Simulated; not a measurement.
# B4Te3Cl: one candidate of a structure search, part 3 of 4

Aim: relax a trial structure of B4Te3Cl and see where it ends.

DFT PBE, scalar-relativistic, plane waves, PAW. The steps go on from the part before.

**4. Coarse relaxation, continued**

The end of the coarse run is made exact in the group found at a tolerance of 0.06 Å and reduced to its primitive cell.

Input file input.yaml:

```yaml
crystal:
  lattice:
    - [8.7348912439, 0.0, 0.0]
    - [-4.367445622, 7.5646377165, 0.0]
    - [0.0, 0.0, 3.1536229021]
  atoms:
    - { symbol: B, position: [0.3333333333, 0.6666666667, 0.0] }
    - { symbol: B, position: [0.6666666667, 0.3333333333, 0.0] }
    - { symbol: B, position: [0.3333333333, 0.6666666667, 0.5] }
    - { symbol: B, position: [0.6666666667, 0.3333333333, 0.5] }
    - { symbol: Te, position: [0.5, 0.0, 0.0] }
    - { symbol: Te, position: [0.0, 0.5, 0.0] }
    - { symbol: Te, position: [0.5, 0.5, 0.0] }
    - { symbol: Cl, position: [0.0, 0.0, 0.0] }
basis:
  ecutwfc: 420
kpoints:
  mp_grid: { grid: [3, 3, 6] }
hamiltonian:
  xc: pbe
scf:
  occupations: { method: gaussian, width: 0.1 }
  lower_state_search: "off"
output:
  forces: true
  stress: true
  eigenvalues: true
relax:
  adjacent_minimum: "off"
  f_tol: 0.04
  max_steps: 70
  cell: { stress_tol: 0.4 }
```

Launch:

```sh
$ dft run input.yaml --threads 1 --pin off --max-ram 2048MiB --backend cpu --events-out ev --progress --plain --runs-dir out
```

The log of the run:

```text
Warning: RAYON_NUM_THREADS=1 ignored (pool sized by the plan → 1); use --threads N
[... 10 set-up lines as earlier in the session ...]
Crystal: 8 atoms, lattice volume = 208.380 Å³
Basis set: ecut = 420 eV, 4085 PW (Γ), exchange–correlation on 120×120×48 points (8 copies of the dense FFT grid, shifted against one another)
Bands: 42, of which v1, the nominal top of the filled ones, is band 34 counted from 1 (33 counted from 0)
[... 1 set-up line as earlier in the session ...]
Space group: P6/mmm (ITA 191), of the structure as read, at distance tolerance 5.9e-5 Å
k-points: 12 of 54
[... 10 set-up lines as earlier in the session ...]
SCF iter   1: F=—  HF=-22637.608757 eV  |F-HF|=—  |Δ(HF+E_count)|=         —  Δρ=1.01e-2  dr2=7.67e-1  ethr=1.77e-3  ⟨swp⟩=7.4  Hψ=2164  notcnv=0  defer=1
preconditioner: auto → LDOS  [metal: Δε(μ)=0.040 eV  Ē_g=8.237 eV  σ=0.100 eV  W_gap=0.22  n_scr=44 (ndim 8)  ℏωp=15.6 eV  f_vac=0.165  D(μ)=3.36/eV (n_scr^D=18)  β→1.0]
SCF iter   2: F=—  HF=-22638.770226 eV  |F-HF|=—  |Δ(HF+E_count)|=    1.16e0  Δρ=5.48e-2  dr2=3.36e1  ethr=1.14e-3  ⟨swp⟩=2.9  Hψ=893  notcnv=0  defer=32  recentre
SCF iter   3: F=—  HF=-22637.553557 eV  |F-HF|=—  |Δ(HF+E_count)|=    1.22e0  Δρ=8.20e-3  dr2=5.89e-1  ethr=1.14e-3  ⟨swp⟩=2.2  Hψ=894  notcnv=0  defer=2
SCF iter   4: F=—  HF=-22637.478818 eV  |F-HF|=—  |Δ(HF+E_count)|=   7.47e-2  Δρ=3.94e-3  dr2=4.48e-2  ethr=8.79e-4  ⟨swp⟩=1.0  Hψ=600  notcnv=0  defer=25
SCF iter   5: F=—  HF=-22637.484789 eV  |F-HF|=—  |Δ(HF+E_count)|=   5.97e-3  Δρ=8.71e-3  dr2=6.43e-1  ethr=6.69e-5  ⟨swp⟩=2.0  Hψ=689  notcnv=0  defer=25
SCF iter   6: F=—  HF=-22637.490227 eV  |F-HF|=—  |Δ(HF+E_count)|=   5.44e-3  Δρ=7.01e-3  dr2=2.42e-1  ethr=6.69e-5  ⟨swp⟩=2.0  Hψ=706  notcnv=0  defer=27
SCF iter   7: F=—  HF=-22637.490478 eV  |F-HF|=—  |Δ(HF+E_count)|=   2.51e-4  Δρ=7.99e-3  dr2=1.67e-1  ethr=6.69e-5  ⟨swp⟩=1.1  Hψ=582  notcnv=0  defer=28
SCF iter   8: F=—  HF=-22637.471040 eV  |F-HF|=—  |Δ(HF+E_count)|=   1.94e-2  Δρ=2.02e-3  dr2=8.79e-3  ethr=6.69e-5  ⟨swp⟩=2.0  Hψ=630  notcnv=0  defer=28
SCF iter   9: F=—  HF=-22637.469229 eV  |F-HF|=—  |Δ(HF+E_count)|=   1.81e-3  Δρ=6.81e-4  dr2=1.06e-3  ethr=1.31e-5  ⟨swp⟩=2.0  Hψ=550  notcnv=0  defer=28
SCF iter  10: F=—  HF=-22637.469147 eV  |F-HF|=—  |Δ(HF+E_count)|=   8.20e-5  Δρ=7.51e-4  dr2=4.84e-3  ethr=1.58e-6  ⟨swp⟩=2.1  Hψ=684  notcnv=0  defer=28  recentre
SCF iter  11: F=—  HF=-22637.469002 eV  |F-HF|=—  |Δ(HF+E_count)|=   1.45e-4  Δρ=4.14e-5  dr2=4.92e-6  ethr=1.58e-6  ⟨swp⟩=1.0  Hψ=474  notcnv=0  defer=28
SCF iter  12: F=—  HF=-22637.469083 eV  |F-HF|=—  |Δ(HF+E_count)|=   8.12e-5  Δρ=4.80e-5  dr2=1.44e-5  ethr=7.34e-9  ⟨swp⟩=2.0  Hψ=679  notcnv=0  defer=28
SCF iter  13: F=—  HF=-22637.469083 eV  |F-HF|=—  |Δ(HF+E_count)|=   4.51e-7  Δρ=1.80e-5  dr2=2.20e-6  ethr=7.34e-9  ⟨swp⟩=1.0  Hψ=474  notcnv=0  defer=28
SCF iter  14: F=—  HF=-22637.469083 eV  |F-HF|=—  |Δ(HF+E_count)|=   5.24e-8  Δρ=6.97e-6  dr2=2.99e-7  ethr=3.29e-9  ⟨swp⟩=1.0  Hψ=474  notcnv=0  defer=28
SCF iter  15: F=-22637.469083 eV  HF=-22637.469083 eV  |F-HF|=3.60e-10  |Δ(HF+E_count)|=   9.92e-9  Δρ=3.40e-7  dr2=4.75e-10  ethr=1.49e-10  ⟨swp⟩=10.9  Hψ=1664  notcnv=0
SCF 1 converged in 15 iterations: F = -22637.469083 eV  dr2 = 4.75e-10
relax step   1: F+E_penalty+E_count = -22637.46908284 eV  Δ(F+E_penalty+E_count) = +0.000e0 eV  max|allowed force component| = 7.170e-17 eV/Å  Δτ_max = 0.0000 Å  P = -0.388 GPa  Ω = 208.380 Å³  (15 SCF iters, dr2 threshold 1.00e-7 eV, accepted)
Crystal: 8 atoms, lattice volume = 216.315 Å³
Basis set: ecut = 420 eV, 4217 PW (Γ), exchange–correlation on 120×120×48 points (8 copies of the dense FFT grid, shifted against one another)
[... 2 set-up lines as earlier in the session ...]
iter 1 solved again at ethr=4.18e-4 eV; its pass at ethr=3.10e-3 eV (dr2=2.80e-1 eV) is discarded
SCF iter   1: F=—  HF=-22637.603586 eV  |F-HF|=—  |Δ(HF+E_count)|=         —  Δρ=5.40e-3  dr2=2.82e-1  ethr=4.18e-4  ⟨swp⟩=1.2  Hψ=2494  notcnv=0
preconditioner: auto → LDOS  [metal: Δε(μ)=0.075 eV  Ē_g=8.118 eV  σ=0.100 eV  W_gap=0.37  n_scr=44 (ndim 8)  ℏωp=15.4 eV  f_vac=0.185  D(μ)=4.02/eV (n_scr^D=18)  β→1.0]
SCF iter   2: F=—  HF=-22637.594657 eV  |F-HF|=—  |Δ(HF+E_count)|=   8.93e-3  Δρ=5.41e-3  dr2=2.96e-1  ethr=4.18e-4  ⟨swp⟩=1.2  Hψ=506  notcnv=0
SCF iter   3: F=—  HF=-22637.586877 eV  |F-HF|=—  |Δ(HF+E_count)|=   7.78e-3  Δρ=1.20e-3  dr2=1.26e-2  ethr=4.18e-4  ⟨swp⟩=1.0  Hψ=600  notcnv=0
SCF iter   4: F=—  HF=-22637.586386 eV  |F-HF|=—  |Δ(HF+E_count)|=   4.91e-4  Δρ=2.37e-4  dr2=5.75e-4  ethr=1.87e-5  ⟨swp⟩=1.4  Hψ=483  notcnv=0
SCF iter   5: F=—  HF=-22637.586431 eV  |F-HF|=—  |Δ(HF+E_count)|=   4.47e-5  Δρ=5.04e-5  dr2=1.67e-5  ethr=8.58e-7  ⟨swp⟩=2.0  Hψ=588  notcnv=0
SCF iter   6: F=—  HF=-22637.586431 eV  |F-HF|=—  |Δ(HF+E_count)|=   1.45e-7  Δρ=2.62e-5  dr2=4.92e-6  ethr=2.50e-8  ⟨swp⟩=2.0  Hψ=680  notcnv=0
SCF iter   7: F=-22637.586431 eV  HF=-22637.586431 eV  |F-HF|=8.48e-8  |Δ(HF+E_count)|=   4.37e-7  Δρ=5.48e-6  dr2=4.48e-8  ethr=1.19e-9  ⟨swp⟩=8.4  Hψ=2088  notcnv=0
SCF 2 converged in 7 iterations: F = -22637.586431 eV  dr2 = 4.48e-8
relax step   2: F+E_penalty+E_count = -22637.58643142 eV  Δ(F+E_penalty+E_count) = -1.173e-1 eV  max|allowed force component| = 7.315e-17 eV/Å  Δτ_max = 0.0000 Å  P = -0.816 GPa  Ω = 216.315 Å³  energy of the carried Pulay correction = -2.647e-3 eV  (7 SCF iters, dr2 threshold 8.00e-7 eV, accepted)
Crystal: 8 atoms, lattice volume = 212.747 Å³
Basis set: ecut = 420 eV, 4091 PW (Γ), exchange–correlation on 120×120×48 points (8 copies of the dense FFT grid, shifted against one another)
SCF iter   1: F=—  HF=-22637.704756 eV  |F-HF|=—  |Δ(HF+E_count)|=         —  Δρ=1.63e-2  dr2=2.22e0  ethr=3.10e-3  ⟨swp⟩=9.0  Hψ=1878  notcnv=0
preconditioner: auto → LDOS  [metal: Δε(μ)=0.131 eV  Ē_g=8.242 eV  σ=0.100 eV  W_gap=0.50  n_scr=44 (ndim 8)  ℏωp=15.5 eV  f_vac=0.190  D(μ)=5.30/eV (n_scr^D=20)  β→1.0]
SCF iter   2: F=—  HF=-22637.591775 eV  |F-HF|=—  |Δ(HF+E_count)|=   1.13e-1  Δρ=8.98e-3  dr2=4.27e-1  ethr=3.10e-3  ⟨swp⟩=2.2  Hψ=667  notcnv=0  defer=20
SCF iter   3: F=—  HF=-22637.536989 eV  |F-HF|=—  |Δ(HF+E_count)|=   5.48e-2  Δρ=1.15e-3  dr2=1.06e-2  ethr=6.37e-4  ⟨swp⟩=2.0  Hψ=641  notcnv=0  defer=21
SCF iter   4: F=—  HF=-22637.536197 eV  |F-HF|=—  |Δ(HF+E_count)|=   7.92e-4  Δρ=5.27e-4  dr2=2.18e-3  ethr=1.58e-5  ⟨swp⟩=2.0  Hψ=661  notcnv=0  defer=16
SCF iter   5: F=—  HF=-22637.536201 eV  |F-HF|=—  |Δ(HF+E_count)|=   3.22e-6  Δρ=3.85e-4  dr2=1.25e-3  ethr=3.25e-6  ⟨swp⟩=1.1  Hψ=479  notcnv=0  defer=16
SCF iter   6: F=—  HF=-22637.536164 eV  |F-HF|=—  |Δ(HF+E_count)|=   3.70e-5  Δρ=1.90e-4  dr2=3.67e-4  ethr=1.87e-6  ⟨swp⟩=1.1  Hψ=479  notcnv=0  defer=16
SCF iter   7: F=—  HF=-22637.536239 eV  |F-HF|=—  |Δ(HF+E_count)|=   7.55e-5  Δρ=4.00e-5  dr2=1.06e-5  ethr=5.47e-7  ⟨swp⟩=1.2  Hψ=482  notcnv=0  defer=16
SCF iter   8: F=-22637.536239 eV  HF=-22637.536239 eV  |F-HF|=1.67e-8  |Δ(HF+E_count)|=   5.96e-7  Δρ=8.03e-6  dr2=2.25e-7  ethr=1.19e-9  ⟨swp⟩=10.5  Hψ=2374  notcnv=0
SCF 3 converged in 8 iterations: F = -22637.536239 eV  dr2 = 2.25e-7
relax step   3: F+E_penalty+E_count = -22637.53623854 eV  Δ(F+E_penalty+E_count) = +5.019e-2 eV  max|allowed force component| = 5.609e-17 eV/Å  Δτ_max = 0.0000 Å  P = +1.803 GPa  Ω = 212.747 Å³  energy of the carried Pulay correction = -1.162e-3 eV  (8 SCF iters, dr2 threshold 8.00e-7 eV, rejected (line search))
Crystal: 8 atoms, lattice volume = 215.835 Å³
Basis set: ecut = 420 eV, 4223 PW (Γ), exchange–correlation on 120×120×48 points (8 copies of the dense FFT grid, shifted against one another)
iter 1 solved again at ethr=9.85e-4 eV; its pass at ethr=3.10e-3 eV (dr2=6.60e-1 eV) is discarded
SCF iter   1: F=—  HF=-22637.687665 eV  |F-HF|=—  |Δ(HF+E_count)|=         —  Δρ=8.99e-3  dr2=6.59e-1  ethr=9.85e-4  ⟨swp⟩=1.0  Hψ=2496  notcnv=0
preconditioner: auto → LDOS  [metal: Δε(μ)=0.022 eV  Ē_g=8.166 eV  σ=0.100 eV  W_gap=0.12  n_scr=44 (ndim 8)  ℏωp=15.4 eV  f_vac=0.190  D(μ)=3.00/eV (n_scr^D=12)  β→1.0]
SCF iter   2: F=—  HF=-22637.666632 eV  |F-HF|=—  |Δ(HF+E_count)|=   2.10e-2  Δρ=1.26e-2  dr2=1.11e0  ethr=9.83e-4  ⟨swp⟩=2.8  Hψ=807  notcnv=0  defer=3
SCF iter   3: F=—  HF=-22637.618595 eV  |F-HF|=—  |Δ(HF+E_count)|=   4.80e-2  Δρ=1.99e-3  dr2=2.40e-2  ethr=9.83e-4  ⟨swp⟩=1.6  Hψ=603  notcnv=0  defer=3
SCF iter   4: F=—  HF=-22637.617189 eV  |F-HF|=—  |Δ(HF+E_count)|=   1.41e-3  Δρ=7.30e-4  dr2=4.87e-3  ethr=3.58e-5  ⟨swp⟩=1.7  Hψ=528  notcnv=0  defer=3
SCF iter   5: F=—  HF=-22637.616978 eV  |F-HF|=—  |Δ(HF+E_count)|=   2.11e-4  Δρ=1.46e-4  dr2=1.04e-4  ethr=7.27e-6  ⟨swp⟩=1.0  Hψ=479  notcnv=0  defer=3
SCF iter   6: F=—  HF=-22637.616973 eV  |F-HF|=—  |Δ(HF+E_count)|=   4.73e-6  Δρ=1.15e-4  dr2=6.80e-5  ethr=1.56e-7  ⟨swp⟩=2.0  Hψ=630  notcnv=0  defer=3
SCF iter   7: F=—  HF=-22637.617024 eV  |F-HF|=—  |Δ(HF+E_count)|=   5.07e-5  Δρ=2.87e-5  dr2=5.50e-6  ethr=1.01e-7  ⟨swp⟩=1.1  Hψ=480  notcnv=0  defer=3
SCF iter   8: F=—  HF=-22637.617077 eV  |F-HF|=—  |Δ(HF+E_count)|=   5.29e-5  Δρ=5.70e-6  dr2=1.41e-7  ethr=8.21e-9  ⟨swp⟩=1.5  Hψ=514  notcnv=0  defer=3
SCF iter   9: F=—  HF=-22637.617077 eV  |F-HF|=—  |Δ(HF+E_count)|=   8.91e-8  Δρ=4.98e-6  dr2=1.56e-7  ethr=2.11e-10  ⟨swp⟩=2.0  Hψ=692  notcnv=0  defer=3
SCF iter  10: F=-22637.617077 eV  HF=-22637.617077 eV  |F-HF|=7.68e-10  |Δ(HF+E_count)|=   2.07e-9  Δρ=7.75e-7  dr2=1.67e-9  ethr=7.64e-12  ⟨swp⟩=9.8  Hψ=2148  notcnv=0
SCF 4 converged in 10 iterations: F = -22637.617077 eV  dr2 = 1.67e-9
relax step   4: F+E_penalty+E_count = -22637.61707680 eV  Δ(F+E_penalty+E_count) = -3.065e-2 eV  max|allowed force component| = 4.337e-17 eV/Å  Δτ_max = 0.0000 Å  P = -0.166 GPa  Ω = 215.835 Å³  energy of the carried Pulay correction = -2.396e-3 eV  (10 SCF iters, accepted)
Crystal: 8 atoms, lattice volume = 215.663 Å³
Basis set: ecut = 420 eV, 4187 PW (Γ), exchange–correlation on 120×120×48 points (8 copies of the dense FFT grid, shifted against one another)
iter 1 solved again at ethr=2.01e-5 eV; its pass at ethr=3.10e-3 eV (dr2=1.34e-2 eV) is discarded
SCF iter   1: F=—  HF=-22637.618729 eV  |F-HF|=—  |Δ(HF+E_count)|=         —  Δρ=1.28e-3  dr2=1.37e-2  ethr=2.01e-5  ⟨swp⟩=1.0  Hψ=1883  notcnv=0
preconditioner: auto → LDOS  [metal: Δε(μ)=0.028 eV  Ē_g=8.146 eV  σ=0.100 eV  W_gap=0.15  n_scr=44 (ndim 8)  ℏωp=15.4 eV  f_vac=0.189  D(μ)=7.67/eV (n_scr^D=62)  β→1.0]
SCF iter   2: F=—  HF=-22637.618113 eV  |F-HF|=—  |Δ(HF+E_count)|=   6.16e-4  Δρ=3.23e-4  dr2=4.56e-4  ethr=2.01e-5  ⟨swp⟩=1.5  Hψ=511  notcnv=0
SCF iter   3: F=—  HF=-22637.618165 eV  |F-HF|=—  |Δ(HF+E_count)|=   5.21e-5  Δρ=1.55e-4  dr2=1.12e-4  ethr=6.80e-7  ⟨swp⟩=2.0  Hψ=697  notcnv=0
SCF iter   4: F=—  HF=-22637.618143 eV  |F-HF|=—  |Δ(HF+E_count)|=   2.24e-5  Δρ=5.47e-5  dr2=1.43e-5  ethr=1.68e-7  ⟨swp⟩=2.0  Hψ=614  notcnv=0
SCF iter   5: F=—  HF=-22637.618140 eV  |F-HF|=—  |Δ(HF+E_count)|=   2.87e-6  Δρ=1.43e-5  dr2=1.51e-6  ethr=2.13e-8  ⟨swp⟩=2.0  Hψ=649  notcnv=0
SCF iter   6: F=-22637.618140 eV  HF=-22637.618140 eV  |F-HF|=1.47e-8  |Δ(HF+E_count)|=   9.44e-8  Δρ=2.42e-6  dr2=2.48e-8  ethr=1.19e-9  ⟨swp⟩=6.1  Hψ=1781  notcnv=0
SCF 5 converged in 6 iterations: F = -22637.618140 eV  dr2 = 2.48e-8
relax step   5: F+E_penalty+E_count = -22637.61813963 eV  Δ(F+E_penalty+E_count) = -1.063e-3 eV  max|allowed force component| = 3.527e-17 eV/Å  Δτ_max = 0.0000 Å  P = -0.002 GPa  Ω = 215.663 Å³  energy of the carried Pulay correction = -2.319e-3 eV  (6 SCF iters, dr2 threshold 8.00e-7 eV, accepted)
Basis set: ecut = 420 eV, 4187 PW (Γ), exchange–correlation on 128×128×48 points (8 copies of the dense FFT grid, shifted against one another)
Initial wavefunctions: pseudopotential atomic-orbital guess (no wavefunctions were taken with the density)
iter 1 solved again at ethr=1.56e-7 eV; its pass at ethr=3.10e-3 eV (dr2=1.05e-4 eV) is discarded
SCF iter   1: F=—  HF=-22637.616723 eV  |F-HF|=—  |Δ(HF+E_count)|=         —  Δρ=2.14e-4  dr2=5.04e-6  ethr=1.56e-7  ⟨swp⟩=3.5  Hψ=3500  notcnv=0
preconditioner: auto → LDOS  [metal: Δε(μ)=0.041 eV  Ē_g=8.147 eV  σ=0.100 eV  W_gap=0.22  n_scr=44 (ndim 8)  ℏωp=15.4 eV  f_vac=0.189  D(μ)=7.26/eV (n_scr^D=50)  β→1.0]
SCF iter   2: F=—  HF=-22637.621651 eV  |F-HF|=—  |Δ(HF+E_count)|=   4.93e-3  Δρ=1.74e-5  dr2=1.62e-6  ethr=7.52e-9  ⟨swp⟩=3.4  Hψ=1190  notcnv=0
SCF iter   3: F=—  HF=-22637.621650 eV  |F-HF|=—  |Δ(HF+E_count)|=   1.59e-6  Δρ=7.11e-6  dr2=1.69e-7  ethr=2.41e-9  ⟨swp⟩=2.5  Hψ=837  notcnv=0
SCF iter   4: F=—  HF=-22637.621651 eV  |F-HF|=—  |Δ(HF+E_count)|=   1.50e-6  Δρ=1.85e-6  dr2=1.72e-8  ethr=2.53e-10  ⟨swp⟩=2.0  Hψ=667  notcnv=0
SCF iter   5: F=—  HF=-22637.621651 eV  |F-HF|=—  |Δ(HF+E_count)|=   1.09e-7  Δρ=1.10e-6  dr2=6.99e-9  ethr=7.64e-12  ⟨swp⟩=7.5  Hψ=1926  notcnv=0
SCF iter   6: F=-22637.621651 eV  HF=-22637.621651 eV  |F-HF|=4.11e-10  |Δ(HF+E_count)|=   1.66e-9  Δρ=4.07e-7  dr2=7.67e-10  ethr=7.64e-12  ⟨swp⟩=4.0  Hψ=1486  notcnv=0
SCF 6 converged in 6 iterations: F = -22637.621651 eV  dr2 = 7.67e-10
relax step   6: F+E_penalty+E_count = -22637.62165115 eV  Δ(F+E_penalty+E_count) = -3.512e-3 eV  max|allowed force component| = 3.354e-17 eV/Å  Δτ_max = 0.0000 Å  P = +0.008 GPa  Ω = 215.663 Å³  stress off target by 1.13e-2 GPa  SCF on the basis re-selected at this cell (its energy is not comparable with the rows above)  (6 SCF iters)
basis re-selected at this cell: Δ(F+E_penalty+E_count) = -3.512e-3 eV, ΔP = +0.010 GPa vs the last step (what re-selecting the basis moved, of the pressure what is left beyond the Pulay correction that the steps carried, after the strain that the cell walked since its last selection, with what the two solves' SCF thresholds leave and, on support functions, any second-order correction that the steps lacked; it is no measure of the basis error at this ecutwfc). The dense FFT grid was sized anew with the basis: this SCF ran on 64×64×24 points, the steps before it on 60×60×24, so part of this shift can come from that change (see relax.cell in the input reference). This SCF's stress stands 1.13e-2 GPa from its target on what of the cell is left free (relax.cell.stress_tol is 4.00e-1 GPa) and its largest allowed force component is 3.35e-17 eV/Å (relax.f_tol is 4.00e-2 eV/Å): within both
SCF converged after 6 iterations
Free energy (F): -22637.621651 eV
Harris-Foulkes:  -22637.621651 eV  (|F-HF|=4.11e-10)
Internal energy: -22637.585355 eV  (E = F + TS)
E sigma→0 (E₀):  -22637.603503 eV
Entropy (-TS):   -0.036296 eV (-4.537 meV/atom)
Fermi energy:    3.826394 eV
--- Per-component energies (eV) ---
  E_band       = -1065.771763
  E_kinetic    = 879.547956
  E_local      = -6296.264974  (includes V_loc(G=0)·N_el)
  E_nonlocal   = -850.226358
  E_hartree    = 3460.754267
  E_xc         = -599.951181
  E_vxc        = -574.894801  (∫ρ·V_xc dr)
  E_paw        = -14959.458494  (= ΣΔE_a)
  E_vpaw       = -1145.441306  (= ΣTr[D̂ρ^β])
  E_aug_tail   = -0.000542  (compensation charges beyond the density's cutoff)
  E_ewald      = -4271.986029
  E_smearing   = -0.036296  (= −TS)
  E_closure    = 0.000000  (closes the sum)
  Σ components = -22637.621651   (vs F -22637.621651, Δ=0.00e0)
--- Forces (eV/Å), atoms counted from 1 ---
  atom   1  B      0.00000000     0.00000000    -0.00000000
  atom   2  B     -0.00000000     0.00000000     0.00000000
  atom   3  B      0.00000000    -0.00000000    -0.00000000
  atom   4  B     -0.00000000     0.00000000     0.00000000
  atom   5  Te     0.00000000     0.00000000     0.00000000
  atom   6  Te     0.00000000     0.00000000     0.00000000
  atom   7  Te     0.00000000     0.00000000     0.00000000
  atom   8  Cl     0.00000000     0.00000000     0.00000000
  max |Σ_I F_I| component: 2.78e-17 eV/Å
--- Stress (GPa, compression-positive) ---
        0.011285       0.000000       0.000000
       -0.000000       0.011285       0.000000
        0.000000       0.000000       0.001327
  P = ⅓ Tr σ = 0.0080 GPa (0.080 kbar)
--- Band table (eV; the first three rows and the last of 12) ---
  k-point 0: bands = ["-33.8148", "-33.8141", "-33.8141", "-33.7623", "-33.7621", "-33.7621", "-33.4938", "-33.4938", "-33.4937", "-33.4878", "-33.4878", "-33.4872", "-33.4178", "-33.4175", "-33.4175", "-9.4962", "-9.1582", "-8.5277", "-8.5277", "-7.0120", "-4.3238", "-1.8867", "-1.8867", "-0.3388", "-0.2509", "1.3982", "1.3982", "1.8870", "1.8870", "2.1492", "2.9410", "2.9410", "4.0240", "4.7791", "7.0055", "7.0055", "7.0729", "7.0729", "7.3504", "8.4584", "9.1824", "9.1824"]
  k-point 1: bands = ["-33.7956", "-33.7949", "-33.7949", "-33.7688", "-33.7686", "-33.7686", "-33.5001", "-33.5001", "-33.5001", "-33.4873", "-33.4873", "-33.4866", "-33.4126", "-33.4124", "-33.4124", "-9.1302", "-8.9985", "-8.1366", "-8.1366", "-6.7040", "-4.0743", "-1.4795", "-1.4795", "-1.1026", "-0.9914", "1.7596", "1.7596", "2.2749", "2.2749", "2.5116", "3.1117", "3.1117", "3.7867", "4.0036", "4.0036", "4.3201", "4.5969", "7.1075", "7.1075", "8.9148", "9.5938", "9.5938"]
  k-point 2: bands = ["-33.7819", "-33.7816", "-33.7816", "-33.7586", "-33.7579", "-33.7579", "-33.5128", "-33.5128", "-33.5128", "-33.4862", "-33.4862", "-33.4855", "-33.4009", "-33.4006", "-33.4006", "-8.6788", "-8.0807", "-7.0700", "-7.0700", "-5.8200", "-3.6923", "-2.5891", "-2.4953", "-0.3477", "-0.3477", "0.2721", "0.2721", "1.5245", "2.2086", "2.6531", "2.6531", "3.4176", "3.5192", "3.5192", "3.5768", "3.5768", "4.9720", "5.4705", "5.4705", "8.4169", "8.4169", "9.4062"]
  k-point 11: bands = ["-33.7883", "-33.7883", "-33.7881", "-33.7405", "-33.7405", "-33.7401", "-33.5192", "-33.5192", "-33.5192", "-33.4856", "-33.4853", "-33.4853", "-33.3940", "-33.3940", "-33.3939", "-8.4912", "-6.8112", "-6.8112", "-6.1949", "-4.2716", "-4.2716", "-3.5547", "-3.5547", "-1.5161", "-0.7897", "-0.7897", "0.7897", "1.5096", "2.4084", "2.4084", "3.0133", "3.4317", "3.4317", "3.8992", "3.9318", "3.9318", "4.8072", "4.8072", "5.6564", "6.2293", "8.3346", "8.3346"]
--- Relaxed structure (5 steps of the walk, 4 accepted, 1 SCFs on fresh bases) ---
  F+E_penalty+E_count = -22637.62165115 eV   max|allowed force component| = 3.354e-17 eV/Å   (the final SCF, on the basis selected at the relaxed cell)
  cell:  # Å, volume = 215.6627 Å³
    - [9.002961399394993, 2.975327226409706e-11, 1.3241981285122732e-33]
    - [-4.501480699723263, 7.796793281151888, -7.875291350810355e-34]
    - [4.097872473306712e-34, -5.229056020625752e-35, 3.072371085816958]
  atoms:
    - { symbol: B, position: [0.3333333333333333, 0.6666666666666667, -4.3639886002548836e-34] }
    - { symbol: B, position: [0.6666666666666666, 0.3333333333333333, 1.3359148776290457e-34] }
    - { symbol: B, position: [0.3333333333333333, 0.6666666666666667, 0.5] }
    - { symbol: B, position: [0.6666666666666666, 0.3333333333333333, 0.5] }
    - { symbol: Te, position: [0.5, 1.2149069078206016e-69, -3.435209685331829e-35] }
    - { symbol: Te, position: [-8.275592686124967e-69, 0.5, 3.2443647028133975e-34] }
    - { symbol: Te, position: [0.5, 0.5, 9.796709102613002e-35] }
    - { symbol: Cl, position: [3.8844243395478576e-34, 1.7238301626238376e-34, 2.5827687634161562e-34] }
```

It took 25 s on 1 thread of Intel Xeon 6975P-C (Granite Rapids), shared host; peak memory 0.55 GiB.

Step by step:

| step | energy from step 1 (eV/cell) | largest force component (eV/Å) | pressure (GPa) | volume (Å³) |
| --- | --- | --- | --- | --- |
| 1 | 0.0000 | 0.0000 | -0.39 | 208.38 |
| 2 | -0.1173 | 0.0000 | -0.82 | 216.31 |
| 3 | -0.0672 | 0.0000 | 1.80 | 212.75 |
| 4 | -0.1480 | 0.0000 | -0.17 | 215.84 |
| 5 | -0.1491 | 0.0000 | 0.00 | 215.66 |
| 6 | -0.1526 | 0.0000 | 0.01 | 215.66 |

Step 1 is the start. Step 6 repeats the geometry before it on a plane-wave basis chosen anew for that cell, so its energy need not be comparable with the rows above. Step 3 was tried and not accepted.

|  | before | after | change |
| --- | --- | --- | --- |
| a (Å) | 8.735 | 9.003 | +3.1 % |
| b (Å) | 8.735 | 9.003 | +3.1 % |
| c (Å) | 3.154 | 3.072 | -2.6 % |
| volume (Å³/atom) | 26.05 | 26.96 | +3.5 % |
| shortest distance (Å) | 1.577 | 1.536 | -2.6 % |
| space group (0.01 Å) | P6/mmm | P6/mmm | same |

The run keeps the 24 symmetry operations of the start, so it could not have lowered the symmetry.

(Continued in part 4 of 4.)
